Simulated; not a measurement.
# Nb3B4: what a guessed cell relaxes into

Aim: relax a trial structure of Nb3B4 and see where it ends.

Program: an electronic-structure code. Level of theory: DFT PBE, scalar-relativistic, plane waves, PAW. These are calculated values, not measurements.

1 further run of the same task is left out (it didn't finish).

### 1 Starting point

It takes space group Pm-3m (No. 221, cubic). The conventional cell has a = 4.577 Å, b = 4.577 Å, c = 4.577 Å, α = 90.00°, β = 90.00°, γ = 90.00°. Around Nb (site symmetry 4/mmm) lie 4 B at 2.29 Å. B (site symmetry 4/mmm) is surrounded by 4 Nb at 2.29 Å and 2 B at 2.29 Å. Around B (site symmetry m-3m) lie 6 B at 2.29 Å.

As a file:

```
CELL_PARAMETERS angstrom
4.57650 0.00000 0.00000
0.00000 4.57650 0.00000
0.00000 0.00000 4.57650
ATOMIC_POSITIONS crystal
Nb 0.00000 0.50000 0.50000
Nb 0.50000 0.00000 0.50000
Nb 0.50000 0.50000 0.00000
B 0.50000 0.00000 0.00000
B 0.00000 0.50000 0.00000
B 0.00000 0.00000 0.50000
B 0.00000 0.00000 0.00000
```

The cell is invented: random cell by space group and Wyckoff sites (Pm-3m, No. 221). The dimensions are guesses.

### 2 A first look at the guess

Contents of input.yaml:

```yaml
crystal:
  lattice:
    - [4.57650073, 0.0, 0.0]
    - [0.0, 4.57650073, 0.0]
    - [0.0, 0.0, 4.57650073]
  atoms:
    - { symbol: Nb, position: [0.0, 0.5, 0.5] }
    - { symbol: Nb, position: [0.5, 0.0, 0.5] }
    - { symbol: Nb, position: [0.5, 0.5, 0.0] }
    - { symbol: B, position: [0.5, 0.0, 0.0] }
    - { symbol: B, position: [0.0, 0.5, 0.0] }
    - { symbol: B, position: [0.0, 0.0, 0.5] }
    - { symbol: B, position: [0.0, 0.0, 0.0] }
basis:
  ecutwfc: 420
kpoints:
  mp_grid: { grid: [4, 4, 4] }
hamiltonian:
  xc: pbe
scf:
  occupations: { method: gaussian, width: 0.1 }
  lower_state_search: "off"
output:
  forces: true
  stress: true
  eigenvalues: true
```

Command:

```sh
$ dft run input.yaml --threads 1 --pin off --max-ram 2560MiB --backend cpu --events-out ev --progress --plain --runs-dir out
```

The program printed, shortened:

```text
Warning: RAYON_NUM_THREADS=1 ignored (pool sized by the plan → 1); use --threads N
[...]
Pseudopotentials: kind: paw
Pseudopotential: Nb, paw, valence charge 13, recommended cutoff 420 eV (normal), Nb.paw
Pseudopotential: B, paw, valence charge 3, recommended cutoff 420 eV (normal), B.paw
Functional definition: PBE
[...]
Crystal: 7 atoms, lattice volume = 95.852 Å³
Basis set: ecut = 420 eV, 1863 PW (Γ), exchange–correlation on 64×64×64 points (8 copies of the dense FFT grid, shifted against one another)
Bands: 33, of which v1, the nominal top of the filled ones, is band 26 counted from 1 (25 counted from 0)
Symmetry: 48 space group operations
Space group: Pm-3m (ITA 221), of the structure as read, at distance tolerance 4.6e-5 Å
k-points: 10 of 64
[...]
SCF iter   1: F=—  HF=-14274.968897 eV  |F-HF|=—  |Δ(HF+E_count)|=         —  Δρ=1.15e-2  dr2=2.68e-1  ethr=1.77e-3  ⟨swp⟩=4.5  Hψ=1303  notcnv=0
[...]
SCF iter   7: F=-14274.911558 eV  HF=-14274.911558 eV  |F-HF|=6.36e-9  |Δ(HF+E_count)|=   1.96e-8  Δρ=2.58e-6  dr2=9.55e-9  ethr=1.96e-10  ⟨swp⟩=8.2  Hψ=1236  notcnv=0
[...]
SCF converged after 7 iterations
Free energy (F): -14274.911558 eV
[...]
E sigma→0 (E₀):  -14274.903208 eV
Entropy (-TS):   -0.016701 eV (-2.386 meV/atom)
Fermi energy:    12.588068 eV
[...]
--- Forces (eV/Å), atoms counted from 1 ---
  atom   1  Nb     0.00000000     0.00000000     0.00000000
  atom   2  Nb     0.00000000    -0.00000000     0.00000000
  atom   3  Nb     0.00000000    -0.00000000     0.00000000
  atom   4  B     -0.00000000    -0.00000000    -0.00000000
  atom   5  B      0.00000000     0.00000000     0.00000000
  atom   6  B     -0.00000000     0.00000000     0.00000000
  atom   7  B     -0.00000000     0.00000000    -0.00000000
[...]
--- Stress (GPa, compression-positive) ---
      -10.109770       0.000000       0.000000
       -0.000000     -10.109770       0.000000
        0.000000       0.000000     -10.109770
  P = ⅓ Tr σ = -10.1098 GPa (-101.098 kbar)
--- Band table (eV; the first three rows and the last of 10) ---
[...]
```

Run time: 4.3 s. Hardware: 1 thread of Intel Xeon at 2.50GHz (Skylake/Cascade Lake), shared host; peak memory 0.36 GiB.

Read-out: pressure -10.1 GPa, largest force 0.00 eV/Å, gap on this mesh none (metal). A guess like this is first relaxed loosely on the coarse mesh.

### 3 Rough relaxation on the coarse mesh

input.yaml: that of step 2 with these lines changed.

```diff
@@ -26 +26,6 @@
   eigenvalues: true
+relax:
+  adjacent_minimum: "off"
+  f_tol: 0.04
+  max_steps: 70
+  cell: { stress_tol: 0.4 }
```

Command:

```sh
$ dft run input.yaml --threads 1 --pin off --max-ram 2560MiB --backend cpu --events-out ev --progress --plain --runs-dir out
```

The program printed:

```text
Warning: RAYON_NUM_THREADS=1 ignored (pool sized by the plan → 1); use --threads N
Engine: dft, x86_64-unknown-linux-gnu
Pseudopotentials: kind: paw
Pseudopotential: Nb, paw, valence charge 13, recommended cutoff 420 eV (normal), Nb.paw
Pseudopotential: B, paw, valence charge 3, recommended cutoff 420 eV (normal), B.paw
Functional definition: PBE
  parameter kappa = 0.804
  parameter beta = 0.06672455060314922
  exchange = pbe_x(kappa = kappa, mu = beta*pi^2/3)
  correlation = pbe_c(beta = beta)
Crystal: 7 atoms, lattice volume = 95.852 Å³
Basis set: ecut = 420 eV, 1863 PW (Γ), exchange–correlation on 64×64×64 points (8 copies of the dense FFT grid, shifted against one another)
Bands: 33, of which v1, the nominal top of the filled ones, is band 26 counted from 1 (25 counted from 0)
Symmetry: 48 space group operations
Space group: Pm-3m (ITA 221), of the structure as read, at distance tolerance 4.6e-5 Å
k-points: 10 of 64
Non-local potential: Nb, projectors of the file, l = 0: 3, l = 1: 2, l = 2: 2, l = 3: 1
Non-local potential: B, projectors of the file, l = 0: 2, l = 1: 2, l = 2: 1
PAW form: soft (Blöchl's): semilocal exchange-correlation on the pseudo side does not see the compensation charge
PAW one-centre angular grid: Nb, 590 points (default); XC on 64 Gauss nodes
PAW one-centre angular grid: B, 110 points (default); XC on 64 Gauss nodes
Initial density: superposition of atomic densities (neutral atoms: chi_scale 0, normalization atom), corrected by the library's trained network
Initial wavefunctions: pseudopotential atomic-orbital guess
Functional: x = pbe(κ = 0.804, μ = 0.2195149727645171), c = pbe(β = 0.06672455060314922)
SCF iter   1: F=—  HF=-14274.968897 eV  |F-HF|=—  |Δ(HF+E_count)|=         —  Δρ=1.15e-2  dr2=2.68e-1  ethr=1.77e-3  ⟨swp⟩=4.5  Hψ=1303  notcnv=0
preconditioner: auto → Kerker (q_TF=auto, 2.456 Å⁻¹)  [metal: Δε(μ)=0.102 eV  Ē_g=5.016 eV  σ=0.100 eV  W_gap=0.46  n_scr=26 (ndim 8)  ℏωp=19.7 eV  f_vac=0.000  D(μ)=2.81/eV (n_scr^D=18)]
SCF iter   2: F=—  HF=-14274.926491 eV  |F-HF|=—  |Δ(HF+E_count)|=   4.24e-2  Δρ=5.78e-3  dr2=6.71e-2  ethr=5.26e-4  ⟨swp⟩=1.1  Hψ=411  notcnv=0
SCF iter   3: F=—  HF=-14274.912376 eV  |F-HF|=—  |Δ(HF+E_count)|=   1.41e-2  Δρ=1.24e-3  dr2=2.77e-3  ethr=1.32e-4  ⟨swp⟩=2.0  Hψ=382  notcnv=0
SCF iter   4: F=—  HF=-14274.911570 eV  |F-HF|=—  |Δ(HF+E_count)|=   8.07e-4  Δρ=3.02e-4  dr2=1.36e-4  ethr=5.43e-6  ⟨swp⟩=2.0  Hψ=379  notcnv=0
SCF iter   5: F=—  HF=-14274.911527 eV  |F-HF|=—  |Δ(HF+E_count)|=   4.33e-5  Δρ=6.48e-5  dr2=5.89e-6  ethr=2.68e-7  ⟨swp⟩=2.1  Hψ=400  notcnv=0
SCF iter   6: F=—  HF=-14274.911558 eV  |F-HF|=—  |Δ(HF+E_count)|=   3.14e-5  Δρ=1.58e-5  dr2=2.12e-7  ethr=1.15e-8  ⟨swp⟩=2.1  Hψ=399  notcnv=0  defer=7
SCF iter   7: F=-14274.911558 eV  HF=-14274.911558 eV  |F-HF|=5.18e-9  |Δ(HF+E_count)|=   2.08e-8  Δρ=2.46e-6  dr2=8.21e-9  ethr=1.96e-10  ⟨swp⟩=8.2  Hψ=1236  notcnv=0
SCF 1 converged in 7 iterations: F = -14274.911558 eV  dr2 = 8.21e-9
relax step   1: F+E_penalty+E_count = -14274.91155797 eV  Δ(F+E_penalty+E_count) = +0.000e0 eV  max|allowed force component| = 2.253e-28 eV/Å  Δτ_max = 0.0000 Å  P = -10.110 GPa  Ω = 95.852 Å³  (7 SCF iters, dr2 threshold 1.00e-7 eV, accepted)
Crystal: 7 atoms, lattice volume = 86.158 Å³
Basis set: ecut = 420 eV, 1743 PW (Γ), exchange–correlation on 64×64×64 points (8 copies of the dense FFT grid, shifted against one another)
Initial density: handed on by an earlier stage of this run
Initial wavefunctions: those handed on with the density
iter 1 solved again at ethr=4.85e-4 eV; its pass at ethr=3.10e-3 eV (dr2=2.48e-1 eV) is discarded
SCF iter   1: F=—  HF=-14275.117134 eV  |F-HF|=—  |Δ(HF+E_count)|=         —  Δρ=1.39e-2  dr2=2.52e-1  ethr=4.85e-4  ⟨swp⟩=1.0  Hψ=1606  notcnv=0
preconditioner: auto → Kerker (q_TF=auto, 2.500 Å⁻¹)  [metal: Δε(μ)=0.039 eV  Ē_g=5.446 eV  σ=0.100 eV  W_gap=0.21  n_scr=26 (ndim 8)  ℏωp=20.8 eV  f_vac=0.000  D(μ)=3.67/eV (n_scr^D=26)]
SCF iter   2: F=—  HF=-14275.066281 eV  |F-HF|=—  |Δ(HF+E_count)|=   5.09e-2  Δρ=6.66e-3  dr2=5.46e-2  ethr=4.85e-4  ⟨swp⟩=2.2  Hψ=433  notcnv=0
SCF iter   3: F=—  HF=-14275.052580 eV  |F-HF|=—  |Δ(HF+E_count)|=   1.37e-2  Δρ=9.44e-4  dr2=5.78e-4  ethr=1.07e-4  ⟨swp⟩=2.0  Hψ=461  notcnv=0
SCF iter   4: F=—  HF=-14275.052525 eV  |F-HF|=—  |Δ(HF+E_count)|=   5.57e-5  Δρ=1.66e-4  dr2=1.66e-5  ethr=1.13e-6  ⟨swp⟩=2.1  Hψ=474  notcnv=0
iter 5 did not close the SCF: its close was put off for the readings that it lacked (scf_convergence_deferred on its scf_iter line)
SCF iter   5: F=-14275.052527 eV  HF=-14275.052527 eV  |F-HF|=1.10e-7  |Δ(HF+E_count)|=   2.03e-6  Δρ=2.95e-5  dr2=6.73e-7  ethr=3.25e-8  ⟨swp⟩=2.0  Hψ=426  notcnv=0
SCF iter   6: F=-14275.052527 eV  HF=-14275.052527 eV  |F-HF|=2.31e-8  |Δ(HF+E_count)|=   3.93e-8  Δρ=6.14e-6  dr2=4.79e-8  ethr=1.32e-9  ⟨swp⟩=2.7  Hψ=1272  notcnv=0
SCF 2 converged in 6 iterations: F = -14275.052527 eV  dr2 = 4.79e-8
relax step   2: F+E_penalty+E_count = -14275.05252674 eV  Δ(F+E_penalty+E_count) = -1.410e-1 eV  max|allowed force component| = 1.259e-29 eV/Å  Δτ_max = 0.0000 Å  P = +7.094 GPa  Ω = 86.158 Å³  energy of the carried Pulay correction = +6.205e-3 eV  (6 SCF iters, dr2 threshold 7.00e-7 eV, accepted)
Crystal: 7 atoms, lattice volume = 89.907 Å³
Basis set: ecut = 420 eV, 1791 PW (Γ), exchange–correlation on 64×64×64 points (8 copies of the dense FFT grid, shifted against one another)
iter 1 solved again at ethr=8.88e-5 eV; its pass at ethr=3.10e-3 eV (dr2=4.53e-2 eV) is discarded
SCF iter   1: F=—  HF=-14275.134827 eV  |F-HF|=—  |Δ(HF+E_count)|=         —  Δρ=5.68e-3  dr2=4.64e-2  ethr=8.88e-5  ⟨swp⟩=1.0  Hψ=1566  notcnv=0
preconditioner: auto → Kerker (q_TF=auto, 2.482 Å⁻¹)  [metal: Δε(μ)=0.091 eV  Ē_g=5.192 eV  σ=0.100 eV  W_gap=0.42  n_scr=26 (ndim 8)  ℏωp=20.3 eV  f_vac=0.000  D(μ)=4.26/eV (n_scr^D=32)]
SCF iter   2: F=—  HF=-14275.125680 eV  |F-HF|=—  |Δ(HF+E_count)|=   9.15e-3  Δρ=2.75e-3  dr2=1.01e-2  ethr=8.88e-5  ⟨swp⟩=2.1  Hψ=392  notcnv=0
SCF iter   3: F=—  HF=-14275.123209 eV  |F-HF|=—  |Δ(HF+E_count)|=   2.47e-3  Δρ=3.75e-4  dr2=1.09e-4  ethr=1.99e-5  ⟨swp⟩=2.0  Hψ=453  notcnv=0
SCF iter   4: F=—  HF=-14275.123192 eV  |F-HF|=—  |Δ(HF+E_count)|=   1.70e-5  Δρ=5.91e-5  dr2=1.78e-6  ethr=2.14e-7  ⟨swp⟩=2.8  Hψ=582  notcnv=0
iter 5 did not close the SCF: its close was put off for the readings that it lacked (scf_convergence_deferred on its scf_iter line)
SCF iter   5: F=-14275.123192 eV  HF=-14275.123192 eV  |F-HF|=6.65e-9  |Δ(HF+E_count)|=   3.81e-7  Δρ=8.29e-6  dr2=4.61e-8  ethr=3.49e-9  ⟨swp⟩=2.3  Hψ=413  notcnv=0
SCF iter   6: F=-14275.123192 eV  HF=-14275.123192 eV  |F-HF|=1.12e-9  |Δ(HF+E_count)|=   1.05e-8  Δρ=1.89e-6  dr2=3.55e-9  ethr=9.04e-11  ⟨swp⟩=2.3  Hψ=1006  notcnv=0
SCF 3 converged in 6 iterations: F = -14275.123192 eV  dr2 = 3.55e-9
relax step   3: F+E_penalty+E_count = -14275.12319207 eV  Δ(F+E_penalty+E_count) = -7.067e-2 eV  max|allowed force component| = 9.044e-30 eV/Å  Δτ_max = 0.0000 Å  P = -0.600 GPa  Ω = 89.907 Å³  energy of the carried Pulay correction = +3.728e-3 eV  (6 SCF iters, dr2 threshold 7.00e-7 eV, accepted)
Crystal: 7 atoms, lattice volume = 89.603 Å³
iter 1 solved again at ethr=6.12e-7 eV; its pass at ethr=3.10e-3 eV (dr2=3.12e-4 eV) is discarded
SCF iter   1: F=—  HF=-14275.124069 eV  |F-HF|=—  |Δ(HF+E_count)|=         —  Δρ=4.48e-4  dr2=2.82e-4  ethr=6.12e-7  ⟨swp⟩=2.5  Hψ=1495  notcnv=0
preconditioner: auto → Kerker (q_TF=auto, 2.484 Å⁻¹)  [metal: Δε(μ)=0.101 eV  Ē_g=5.227 eV  σ=0.100 eV  W_gap=0.45  n_scr=26 (ndim 8)  ℏωp=20.4 eV  f_vac=0.000  D(μ)=3.98/eV (n_scr^D=32)]
SCF iter   2: F=—  HF=-14275.124002 eV  |F-HF|=—  |Δ(HF+E_count)|=   6.64e-5  Δρ=2.15e-4  dr2=6.04e-5  ethr=5.53e-7  ⟨swp⟩=2.2  Hψ=394  notcnv=0
SCF iter   3: F=—  HF=-14275.123987 eV  |F-HF|=—  |Δ(HF+E_count)|=   1.50e-5  Δρ=3.08e-5  dr2=7.02e-7  ethr=1.18e-7  ⟨swp⟩=2.0  Hψ=450  notcnv=0
iter 4 did not close the SCF: its close was put off for the readings that it lacked (scf_convergence_deferred on its scf_iter line)
SCF iter   4: F=-14275.123987 eV  HF=-14275.123987 eV  |F-HF|=3.51e-9  |Δ(HF+E_count)|=   5.61e-8  Δρ=4.86e-6  dr2=1.56e-8  ethr=1.38e-9  ⟨swp⟩=2.0  Hψ=452  notcnv=0
iter 5 did not close the SCF: its close was put off for the readings that it lacked (scf_convergence_deferred on its scf_iter line)
SCF iter   5: F=-14275.123987 eV  HF=-14275.123987 eV  |F-HF|=2.44e-10  |Δ(HF+E_count)|=   1.70e-9  Δρ=7.41e-7  dr2=5.62e-10  ethr=3.06e-11  ⟨swp⟩=2.1  Hψ=467  notcnv=0
SCF iter   6: F=-14275.123987 eV  HF=-14275.123987 eV  |F-HF|=3.64e-12  |Δ(HF+E_count)|=  2.18e-11  Δρ=1.88e-7  dr2=3.47e-11  ethr=1.10e-12  ⟨swp⟩=1.0  Hψ=821  notcnv=0
SCF 4 converged in 6 iterations: F = -14275.123987 eV  dr2 = 3.47e-11
relax step   4: F+E_penalty+E_count = -14275.12398720 eV  Δ(F+E_penalty+E_count) = -7.951e-4 eV  max|allowed force component| = 5.274e-29 eV/Å  Δτ_max = 0.0000 Å  P = -0.029 GPa  Ω = 89.603 Å³  energy of the carried Pulay correction = +3.925e-3 eV  (6 SCF iters, dr2 threshold 7.00e-7 eV, accepted)
Basis set: ecut = 420 eV, 1743 PW (Γ), exchange–correlation on 60×60×60 points (8 copies of the dense FFT grid, shifted against one another)
Initial wavefunctions: pseudopotential atomic-orbital guess (no wavefunctions were taken with the density)
iter 1 solved again at ethr=1.93e-8 eV; its pass at ethr=3.10e-3 eV (dr2=9.86e-6 eV) is discarded
SCF iter   1: F=—  HF=-14275.120642 eV  |F-HF|=—  |Δ(HF+E_count)|=         —  Δρ=1.23e-4  dr2=1.79e-6  ethr=1.93e-8  ⟨swp⟩=3.7  Hψ=2159  notcnv=0
preconditioner: auto → Kerker (q_TF=auto, 2.484 Å⁻¹)  [metal: Δε(μ)=0.101 eV  Ē_g=5.225 eV  σ=0.100 eV  W_gap=0.45  n_scr=26 (ndim 8)  ℏωp=20.4 eV  f_vac=0.000  D(μ)=4.00/eV (n_scr^D=32)]
SCF iter   2: F=—  HF=-14275.120817 eV  |F-HF|=—  |Δ(HF+E_count)|=   1.75e-4  Δρ=6.51e-5  dr2=4.35e-7  ethr=3.51e-9  ⟨swp⟩=2.3  Hψ=583  notcnv=0
SCF iter   3: F=—  HF=-14275.120818 eV  |F-HF|=—  |Δ(HF+E_count)|=   1.67e-6  Δρ=5.75e-6  dr2=9.03e-9  ethr=8.53e-10  ⟨swp⟩=2.0  Hψ=571  notcnv=0
iter 4 did not close the SCF: its close was put off for the readings that it lacked (scf_convergence_deferred on its scf_iter line)
SCF iter   4: F=-14275.120818 eV  HF=-14275.120818 eV  |F-HF|=6.18e-11  |Δ(HF+E_count)|=   1.22e-8  Δρ=5.43e-7  dr2=1.86e-10  ethr=1.77e-11  ⟨swp⟩=2.0  Hψ=462  notcnv=0
iter 5 did not close the SCF: its close was put off for the readings that it lacked (scf_convergence_deferred on its scf_iter line)
SCF iter   5: F=-14275.120818 eV  HF=-14275.120818 eV  |F-HF|=1.82e-12  |Δ(HF+E_count)|=  1.64e-11  Δρ=1.07e-7  dr2=1.05e-11  ethr=1.00e-12  ⟨swp⟩=1.0  Hψ=330  notcnv=0
SCF iter   6: F=-14275.120818 eV  HF=-14275.120818 eV  |F-HF|=3.64e-12  |Δ(HF+E_count)|=  1.82e-12  Δρ=1.81e-8  dr2=2.48e-13  ethr=1.00e-12  ⟨swp⟩=1.4  Hψ=746  notcnv=0
SCF 5 converged in 6 iterations: F = -14275.120818 eV  dr2 = 2.48e-13
relax step   5: F+E_penalty+E_count = -14275.12081823 eV  Δ(F+E_penalty+E_count) = +3.169e-3 eV  max|allowed force component| = 6.363e-29 eV/Å  Δτ_max = 0.0000 Å  P = -0.060 GPa  Ω = 89.603 Å³  stress off target by 6.02e-2 GPa  SCF on the basis re-selected at this cell (its energy is not comparable with the rows above)  (6 SCF iters)
basis re-selected at this cell: Δ(F+E_penalty+E_count) = +3.169e-3 eV, ΔP = -0.031 GPa vs the last step (what re-selecting the basis moved, of the pressure what is left beyond the Pulay correction that the steps carried, after the strain that the cell walked since its last selection, with what the two solves' SCF thresholds leave and, on support functions, any second-order correction that the steps lacked; it is no measure of the basis error at this ecutwfc). The dense FFT grid was sized anew with the basis: this SCF ran on 30×30×30 points, the steps before it on 32×32×32, so part of this shift can come from that change (see relax.cell in the input reference). This SCF's stress stands 6.02e-2 GPa from its target on what of the cell is left free (relax.cell.stress_tol is 4.00e-1 GPa) and its largest allowed force component is 6.36e-29 eV/Å (relax.f_tol is 4.00e-2 eV/Å): within both
SCF converged after 6 iterations
Free energy (F): -14275.120818 eV
Harris-Foulkes:  -14275.120818 eV  (|F-HF|=3.64e-12)
Internal energy: -14275.100818 eV  (E = F + TS)
E sigma→0 (E₀):  -14275.110818 eV
Entropy (-TS):   -0.020001 eV (-2.857 meV/atom)
Fermi energy:    13.691535 eV
--- Per-component energies (eV) ---
  E_band       = -278.858698
  E_kinetic    = 1359.202120
  E_local      = -2624.945188  (includes V_loc(G=0)·N_el)
  E_nonlocal   = 407.685264
  E_hartree    = 847.911145
  E_xc         = -650.171733
  E_vxc        = -784.874595  (∫ρ·V_xc dr)
  E_paw        = -9533.112004  (= ΣΔE_a)
  E_vpaw       = -331.748603  (= ΣTr[D̂ρ^β])
  E_aug_tail   = 0.000013  (compensation charges beyond the density's cutoff)
  E_ewald      = -4081.670433
  E_smearing   = -0.020001  (= −TS)
  E_closure    = -0.000000  (closes the sum)
  Σ components = -14275.120818   (vs F -14275.120818, Δ=0.00e0)
--- Forces (eV/Å), atoms counted from 1 ---
  atom   1  Nb     0.00000000    -0.00000000     0.00000000
  atom   2  Nb    -0.00000000    -0.00000000     0.00000000
  atom   3  Nb    -0.00000000     0.00000000    -0.00000000
  atom   4  B      0.00000000     0.00000000     0.00000000
  atom   5  B     -0.00000000    -0.00000000     0.00000000
  atom   6  B      0.00000000    -0.00000000    -0.00000000
  atom   7  B     -0.00000000     0.00000000     0.00000000
  max |Σ_I F_I| component: 4.79e-29 eV/Å
--- Stress (GPa, compression-positive) ---
       -0.060155       0.000000      -0.000000
        0.000000      -0.060155       0.000000
       -0.000000       0.000000      -0.060155
  P = ⅓ Tr σ = -0.0602 GPa (-0.602 kbar)
--- Band table (eV; the first three rows and the last of 10) ---
  k-point 0: bands = ["-40.9949", "-40.8963", "-40.8963", "-17.3116", "-17.3116", "-17.3116", "-17.0738", "-17.0738", "-17.0738", "-16.7851", "-16.7851", "-16.7851", "2.8646", "6.7390", "6.7390", "9.9572", "10.0132", "10.0132", "10.0132", "11.5900", "11.5900", "11.5900", "12.9059", "14.7366", "14.7366", "14.7366", "15.5158", "15.5158", "15.5158", "15.5864", "15.5864", "15.5864", "16.0385"]
  k-point 1: bands = ["-40.9825", "-40.9089", "-40.8963", "-17.2736", "-17.2736", "-17.2535", "-17.0875", "-17.0875", "-17.0756", "-16.8537", "-16.8110", "-16.8110", "3.3045", "6.2226", "7.2357", "9.5880", "9.6174", "9.6174", "10.6234", "11.7969", "12.1857", "12.1857", "12.8691", "12.9492", "14.1437", "14.1437", "14.3331", "14.9311", "15.4365", "15.4365", "15.9328", "15.9655", "15.9655"]
  k-point 2: bands = ["-40.9623", "-40.9292", "-40.8963", "-17.2190", "-17.2190", "-17.1625", "-17.1162", "-17.1162", "-17.0773", "-16.9550", "-16.8382", "-16.8382", "4.0857", "5.2745", "7.9998", "9.3410", "9.3410", "10.0108", "11.2297", "11.3044", "11.3930", "12.0778", "13.0120", "13.0120", "13.3289", "13.3289", "13.8695", "14.7760", "15.3299", "15.3299", "16.1909", "16.2638", "16.2638"]
  k-point 9: bands = ["-40.9292", "-40.9292", "-40.9292", "-17.3514", "-17.3514", "-17.3514", "-17.3437", "-16.8763", "-16.8763", "-16.8763", "-16.7494", "-16.7494", "4.9579", "7.6904", "7.6904", "7.6904", "9.1718", "9.1718", "9.1718", "10.4441", "10.4441", "10.4441", "13.3487", "13.3487", "13.3487", "14.1207", "14.1207", "14.4883", "14.8032", "16.9764", "16.9764", "16.9764", "17.7769"]
--- Relaxed structure (4 steps of the walk, 4 accepted, 1 SCFs on fresh bases) ---
  F+E_penalty+E_count = -14275.12081823 eV   max|allowed force component| = 6.363e-29 eV/Å   (the final SCF, on the basis selected at the relaxed cell)
  cell:  # Å, volume = 89.6031 Å³
    - [4.474808142092227, 1.4765462906968807e-33, 0.0]
    - [1.4765462906968807e-33, 4.474808142092227, -1.2839532962581572e-34]
    - [2.5679065925163143e-34, -1.2839532962581572e-34, 4.474808142092227]
  atoms:
    - { symbol: Nb, position: [4.5690141382457445e-33, 0.49999999999999994, 0.49999999999999994] }
    - { symbol: Nb, position: [0.49999999999999994, -1.923795426629795e-33, 0.49999999999999994] }
    - { symbol: Nb, position: [0.49999999999999994, 0.49999999999999994, 1.9237954266291036e-34] }
    - { symbol: B, position: [0.49999999999999994, -5.771386279889217e-34, -3.687274567706808e-34] }
    - { symbol: B, position: [8.65707941983264e-34, 0.49999999999999994, -3.206325711048665e-35] }
    - { symbol: B, position: [3.0460094254959687e-34, -2.4047442832870515e-34, 0.49999999999999994] }
    - { symbol: B, position: [-3.206325711123689e-35, -3.526958282154653e-34, -3.6872745677069686e-34] }
```

Wall time 25 s (1 thread of Intel Xeon at 2.50GHz (Skylake/Cascade Lake), shared host); peak memory 0.38 GiB.

Relaxation path:

| step | energy from step 1 (eV/cell) | largest force component (eV/Å) | pressure (GPa) | volume (Å³) |
| --- | --- | --- | --- | --- |
| 1 | 0.0000 | 0.0000 | -10.11 | 95.85 |
| 2 | -0.1410 | 0.0000 | 7.09 | 86.16 |
| 3 | -0.2116 | 0.0000 | -0.60 | 89.91 |
| 4 | -0.2124 | 0.0000 | -0.03 | 89.60 |
| 5 | -0.2093 | 0.0000 | -0.06 | 89.60 |

Step 1 is the start. Step 5 repeats the geometry before it on a plane-wave basis chosen anew for that cell, so its energy need not be comparable with the rows above.

|  | before | after | change |
| --- | --- | --- | --- |
| a (Å) | 4.577 | 4.475 | -2.2 % |
| b (Å) | 4.577 | 4.475 | -2.2 % |
| c (Å) | 4.577 | 4.475 | -2.2 % |
| volume (Å³/atom) | 13.69 | 12.80 | -6.5 % |
| shortest distance (Å) | 2.288 | 2.237 | -2.2 % |
| space group (0.01 Å) | Pm-3m | Pm-3m | same |

The run keeps the 48 symmetry operations of the start, so it could not have lowered the symmetry.

(Part 1 of 2 ends here.)
